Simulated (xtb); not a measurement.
# [Si3NH9]+ (SMILES [SiH3][N+]([SiH3])[SiH3]) at GFN2-xTB

Wanted: a structure relaxation of [Si3NH9]+. 

The results are computed with xtb 6.7.1.

### 1 Starting point

[Si3NH9]+: 13 atoms, total charge +1, spin state doublet. As SMILES, `[SiH3][N+]([SiH3])[SiH3]`. All atoms were displaced at random from a relaxed shape. The run starts from this shape.

Bond lengths: Si1–N2 1.831 Å, N2–Si3 1.929 Å, N2–Si4 1.813 Å, Si1–H5 1.477 Å, Si1–H6 1.456 Å, Si1–H7 1.510 Å, Si3–H8 1.414 Å, Si3–H9 1.330 Å, Si3–H10 1.375 Å, Si4–H11 1.342 Å, Si4–H12 1.512 Å, Si4–H13 1.523 Å. Some angles: Si1–N2–Si3 117.2°, Si1–N2–Si4 122.0°, Si3–N2–Si4 120.6°, N2–Si1–H5 106.1°, N2–Si1–H6 105.5°, N2–Si1–H7 100.3°, N2–Si3–H8 105.5°, N2–Si3–H9 99.6°, N2–Si3–H10 104.8°, N2–Si4–H11 98.7°.

### 2 A structure relaxation at GFN2-xTB

Contents of detailed.inp:

```
$opt
   hessian=lindh-d2
$end
```

Contents of input.xyz:

```xyz
13

Si    -0.57384     1.50328    -0.85820
N     -0.10216    -0.05526    -0.02064
Si     0.85268     0.09617     1.64849
Si    -0.35518    -1.67527    -0.79388
H     -1.76748     1.18740    -1.66866
H     -0.84985     2.45126     0.21145
H      0.68476     1.77879    -1.64579
H      0.54430    -1.08061     2.36974
H      2.08808     0.25682     1.18367
H      0.30664     1.19537     2.26812
H     -1.46734    -1.39667    -1.49056
H     -0.42350    -2.61169     0.39107
H      0.94876    -1.66477    -1.58018
```

On the command line:

```bash
$ xtb input.xyz -I detailed.inp -c 1 --uhf 1 -o normal > out.txt 2> xtb.err
```

The program printed:

```text
* xtb version 6.7.1
   ID    Z sym.   atoms
    1   14 Si     1, 3, 4
    2    7 N      2
    3    1 H      5-13

           -------------------------------------------------
          |                Calculation Setup                |
           -------------------------------------------------

          program call               : xtb input.xyz -I detailed.inp -c 1 --uhf 1 -o normal
          coordinate file            : input.xyz
          omp threads                :                     1

           -------------------------------------------------
          |                 G F N 2 - x T B                 |
           -------------------------------------------------

      * Hamiltonian:
        H0-scaling (s, p, d)           1.850000    2.230000    2.230000
        zeta-weighting                 0.500000
      * Dispersion:
        s8                             2.700000
        a1                             0.520000
        a2                             5.000000
        s9                             5.000000
      * Repulsion:
        kExp                           1.500000    1.000000
        rExp                           1.000000
      * Coulomb:
        alpha                          2.000000
        third order                    shell-resolved
        anisotropic                    true
        a3                             3.000000
        a5                             4.000000
        cn-shift                       1.200000
        cn-exp                         4.000000
        max-rad                        5.000000

          ...................................................
          :                      SETUP                      :
          :.................................................:
          :  # basis functions                  43          :
          :  # atomic orbitals                  40          :
          :  # shells                           20          :
          :  # electrons                        25          :
          :  max. iterations                   250          :
          :  Hamiltonian                  GFN2-xTB          :
          :  restarted?                      false          :
          :  GBSA solvation                  false          :
          :  PC potential                    false          :
          :  electronic temp.          300.0000000     K    :
          :  accuracy                    1.0000000          :
          :  -> integral cutoff          0.2500000E+02      :
          :  -> integral neglect         0.1000000E-07      :
          :  -> SCF convergence          0.1000000E-05 Eh   :
          :  -> wf. convergence          0.1000000E-03 e    :
          :  Broyden damping             0.4000000          :
          :  net charge                          1          :
          :  unpaired electrons                  1          :
          ...................................................

 iter      E             dE          RMSdq      gap      omega  full diag
   1    -12.2645173 -0.122645E+02  0.790E+00    4.98       0.0  T
   2    -12.3893981 -0.124881E+00  0.502E+00    4.71       1.0  T
   3    -12.3642999  0.250981E-01  0.257E+00    3.95       1.0  T
[... 10 lines of this table left out ...]
  14    -12.4053831  0.387583E-10  0.285E-04    4.59      97.3  T

   *** convergence criteria satisfied after 14 iterations ***

         #    Occupation            Energy/Eh            Energy/eV
      -------------------------------------------------------------
         1        2.0000           -0.9295200             -25.2935
       ...           ...                  ...                  ...
         7        2.0000           -0.6112115             -16.6319
         8        2.0000           -0.6009512             -16.3527
         9        2.0000           -0.5953849             -16.2012
[... 8 lines of this table left out ...]
        18                         -0.3459826              -9.4147
       ...                                ...                  ...
        40                          0.9786541              26.6305
      -------------------------------------------------------------
                  HL-Gap            0.1686745 Eh            4.5899 eV
             Fermi-level           -0.5277337 Eh          -14.3604 eV

 SCC (total)                   0 d,  0 h,  0 min,  0.025 sec
 SCC setup                      ...        0 min,  0.000 sec (  0.680%)
 Dispersion                     ...        0 min,  0.000 sec (  0.434%)
 classical contributions        ...        0 min,  0.000 sec (  0.150%)
 integral evaluation            ...        0 min,  0.004 sec ( 14.187%)
 iterations                     ...        0 min,  0.013 sec ( 53.187%)
 molecular gradient             ...        0 min,  0.008 sec ( 30.218%)
 printout                       ...        0 min,  0.000 sec (  1.071%)

[... 3 lines left out ...]
         :: total energy             -12.265672865283 Eh    ::
[... 39 lines left out ...]
          :   energy convergence         0.5000000E-05 Eh   :
          :   grad. convergence          0.1000000E-02 Eh/α :
[... 26 lines left out ...]
 * total energy  :   -12.2656729 Eh     change       -0.4452936E-09 Eh
[... 16 lines left out ...]
 * total energy  :   -12.2909782 Eh     change       -0.2530530E-01 Eh
[... 16 lines left out ...]
 * total energy  :   -12.2954605 Eh     change       -0.4482350E-02 Eh
[... 16 lines left out ...]
 * total energy  :   -12.2959032 Eh     change       -0.4426898E-03 Eh
[... 16 lines left out ...]
 * total energy  :   -12.2959618 Eh     change       -0.5863590E-04 Eh
[... 16 lines left out ...]
 * total energy  :   -12.2959885 Eh     change       -0.2665630E-04 Eh
[... 17 lines left out ...]
 * total energy  :   -12.2959899 Eh     change       -0.1365834E-05 Eh
[... 4 lines left out ...]
   *** GEOMETRY OPTIMIZATION CONVERGED AFTER 7 ITERATIONS ***
[... 2 lines left out ...]
 total energy gain   :        -0.0303170 Eh      -19.0242 kcal/mol
[... 15 lines left out ...]
 final structure:
[... 35 lines left out ...]
          |                Final Singlepoint                |
[... 18 lines left out ...]
          :  -> SCF convergence          0.1000000E-05 Eh   :
          :  -> wf. convergence          0.1000000E-03 e    :
[... 10 lines left out ...]
   *** convergence criteria satisfied after 3 iterations ***
[... 16 lines left out ...]
 SCC (total)                   0 d,  0 h,  0 min,  0.015 sec
 SCC setup                      ...        0 min,  0.000 sec (  0.793%)
 Dispersion                     ...        0 min,  0.000 sec (  0.585%)
 classical contributions        ...        0 min,  0.000 sec (  0.196%)
 integral evaluation            ...        0 min,  0.003 sec ( 21.693%)
 iterations                     ...        0 min,  0.004 sec ( 25.953%)
 molecular gradient             ...        0 min,  0.007 sec ( 48.987%)
 printout                       ...        0 min,  0.000 sec (  1.682%)

         :::::::::::::::::::::::::::::::::::::::::::::::::::::
         ::                     SUMMARY                     ::
         :::::::::::::::::::::::::::::::::::::::::::::::::::::
         :: total energy             -12.295989870232 Eh    ::
         :: gradient norm              0.000401136282 Eh/a0 ::
         :: HOMO-LUMO gap              4.887752187644 eV    ::
         ::.................................................::
         :: SCC energy               -12.410649173347 Eh    ::
         :: -> isotropic ES            0.125924015579 Eh    ::
         :: -> anisotropic ES         -0.005488523943 Eh    ::
         :: -> anisotropic XC          0.002547249239 Eh    ::
         :: -> dispersion             -0.008498539255 Eh    ::
         :: repulsion energy           0.114659303115 Eh    ::
         :: add. restraining           0.000000000000 Eh    ::
         :: total charge               1.000000000368 e     ::
         :::::::::::::::::::::::::::::::::::::::::::::::::::::

           -------------------------------------------------
          |                Property Printout                |
           -------------------------------------------------

    * Orbital Energies and Occupations

         #    Occupation            Energy/Eh            Energy/eV
      -------------------------------------------------------------
         1        2.0000           -0.9453257             -25.7236
         2        2.0000           -0.8922903             -24.2805
         3        2.0000           -0.8920429             -24.2737
[... 20 lines of this table left out ...]
        24                         -0.2586980              -7.0395
       ...                                ...                  ...
        40                          0.7149212              19.4540
      -------------------------------------------------------------
                  HL-Gap            0.1796216 Eh            4.8878 eV
             Fermi-level           -0.5305752 Eh          -14.4377 eV

     #   Z          covCN         q      C6AA      α(0)
     1  14 Si       3.806     0.523    96.273    18.772
     2   7 N        2.453    -0.446    31.768     8.370
     3  14 Si       3.804     0.523    96.273    18.772
[... 9 lines of this table left out ...]
    13   1 H        0.916     0.009     2.913     2.669

 Mol. C6AA /au·bohr⁶  :       2613.814437
 Mol. C8AA /au·bohr⁸  :     109340.660427
 Mol. α(0) /au        :         90.329999

Wiberg/Mayer (AO) data.
largest (>0.10) Wiberg bond orders for each atom

 ---------------------------------------------------------------------------
     #   Z sym  total        # sym  WBO       # sym  WBO       # sym  WBO
 ---------------------------------------------------------------------------
     1  14 Si   3.532 --     2 N    0.929     6 H    0.878     5 H    0.877
                             7 H    0.803
     2   7 N    3.276 --     3 Si   0.934     4 Si   0.932     1 Si   0.929
     3  14 Si   3.534 --     2 N    0.934     8 H    0.880    10 H    0.874
                             9 H    0.801
     4  14 Si   3.533 --     2 N    0.932    12 H    0.880    11 H    0.875
                            13 H    0.802
     5   1 H    0.999 --     1 Si   0.877
     6   1 H    0.999 --     1 Si   0.878
     7   1 H    0.992 --     1 Si   0.803
[... 5 lines of this table left out ...]
    13   1 H    0.991 --     4 Si   0.802
 ---------------------------------------------------------------------------

Topologies differ in total number of bonds
Writing topology from bond orders to xtbtopo.mol

molecular dipole:
                 x           y           z       tot (Debye)
 q only:        0.186       0.017      -0.106
   full:        0.178       0.014      -0.099       0.518
molecular quadrupole (traceless):
                xx          xy          yy          xz          yz          zz
 q only:       -5.040      -0.522       3.621       4.546       0.400       1.419
  q+dip:       -3.353      -0.334       2.387       3.035       0.313       0.966
   full:       -4.831      -0.490       3.457       4.363       0.409       1.374

           -------------------------------------------------
          |                Geometry Summary                 |
           -------------------------------------------------

      molecular mass/u    :      107.3346661
   center of mass at/Å    :       -0.0406378      -0.0043927       0.0186641
  moments of inertia/u·Å² :        0.1679714E+03   0.1682494E+03   0.3184291E+03
rotational constants/cm⁻¹ :        0.1003601E+00   0.1001943E+00   0.5293998E-01

 * 12 selected distances

     #   Z          #   Z                                           value/Å
     1  14 Si       2   7 N                                       1.7815649 (max)
     2   7 N        3  14 Si                                      1.7801120
     2   7 N        4  14 Si                                      1.7807518
     1  14 Si       5   1 H                                       1.4570289
     1  14 Si       6   1 H                                       1.4569556
     1  14 Si       7   1 H                                       1.4723053
     3  14 Si       8   1 H                                       1.4566427 (min)
     3  14 Si       9   1 H                                       1.4727698
     3  14 Si      10   1 H                                       1.4573410
     4  14 Si      11   1 H                                       1.4575016
     4  14 Si      12   1 H                                       1.4568835
     4  14 Si      13   1 H                                       1.4725306

 * 2 distinct bonds (by element types)

   Z      Z             #   av. dist./Å        max./Å        min./Å
   1 H   14 Si          9     1.4622177     1.4727698     1.4566427
   7 N   14 Si          3     1.7808096     1.7815649     1.7801120

optimized geometry written to: xtbopt.xyz

           -------------------------------------------------
          | TOTAL ENERGY              -12.295989870232 Eh   |
          | GRADIENT NORM               0.000401136282 Eh/α |
          | HOMO-LUMO GAP               4.887752187644 eV   |
           -------------------------------------------------

------------------------------------------------------------------------
------------------------------------------------------------------------
 total:
 * wall-time:     0 d,  0 h,  0 min,  0.205 sec
 *  cpu-time:     0 d,  0 h,  0 min,  0.202 sec
 * ratio c/w:     0.984 speedup
 SCF:
 * wall-time:     0 d,  0 h,  0 min,  0.025 sec
 *  cpu-time:     0 d,  0 h,  0 min,  0.024 sec
 * ratio c/w:     0.957 speedup
 ANC optimizer:
 * wall-time:     0 d,  0 h,  0 min,  0.158 sec
 *  cpu-time:     0 d,  0 h,  0 min,  0.156 sec
 * ratio c/w:     0.991 speedup
```

Standard error:

```text
normal termination of xtb
```

Run time: 0.25 s. Hardware: 1 thread of Intel Xeon at 2.50GHz (Skylake/Cascade Lake), shared host.

Step by step:

```
step  energy from the first frame kept (eV)
   0                                 0.0000
   1                                -0.6886
   2                                -0.8106
   3                                -0.8226
   4                                -0.8242
   5                                -0.8249
   6                                -0.8250
```

After the run. Bond lengths: Si1–N2 1.782 Å, N2–Si3 1.780 Å, N2–Si4 1.781 Å, Si1–H5 1.457 Å, Si1–H6 1.457 Å, Si1–H7 1.472 Å, Si3–H8 1.457 Å, Si3–H9 1.473 Å, Si3–H10 1.457 Å, Si4–H11 1.458 Å, Si4–H12 1.457 Å, Si4–H13 1.473 Å. Some angles: Si1–N2–Si3 119.9°, Si1–N2–Si4 119.8°, Si3–N2–Si4 120.0°, N2–Si1–H5 106.7°, N2–Si1–H6 106.8°, N2–Si1–H7 101.7°, N2–Si3–H8 106.9°, N2–Si3–H9 101.6°, N2–Si3–H10 106.6°, N2–Si4–H11 106.6°.

### 3 Results

At GFN2-xTB:

```
                      quantity          value
       total energy at the end   -12.29599 Eh
   HOMO energy (partly filled)      -15.54 eV
                   LUMO energy      -10.66 eV
             dispersion energy  -22.31 kJ/mol
mean polarisability (D4 model)     90.3 bohr³
```

At the final geometry: Bond lengths: Si1–N2 1.782 Å, N2–Si3 1.780 Å, N2–Si4 1.781 Å, Si1–H5 1.457 Å, Si1–H6 1.457 Å, Si1–H7 1.472 Å, Si3–H8 1.457 Å, Si3–H9 1.473 Å, Si3–H10 1.457 Å, Si4–H11 1.458 Å, Si4–H12 1.457 Å, Si4–H13 1.473 Å. Some angles: Si1–N2–Si3 119.9°, Si1–N2–Si4 119.8°, Si3–N2–Si4 120.0°, N2–Si1–H5 106.7°, N2–Si1–H6 106.8°, N2–Si1–H7 101.7°, N2–Si3–H8 106.9°, N2–Si3–H9 101.6°, N2–Si3–H10 106.6°, N2–Si4–H11 106.6°. The optimisation took 7 steps and changed the energy by -0.825 eV. Mulliken charges run from -0.45 on N2 to +0.52 on Si4.
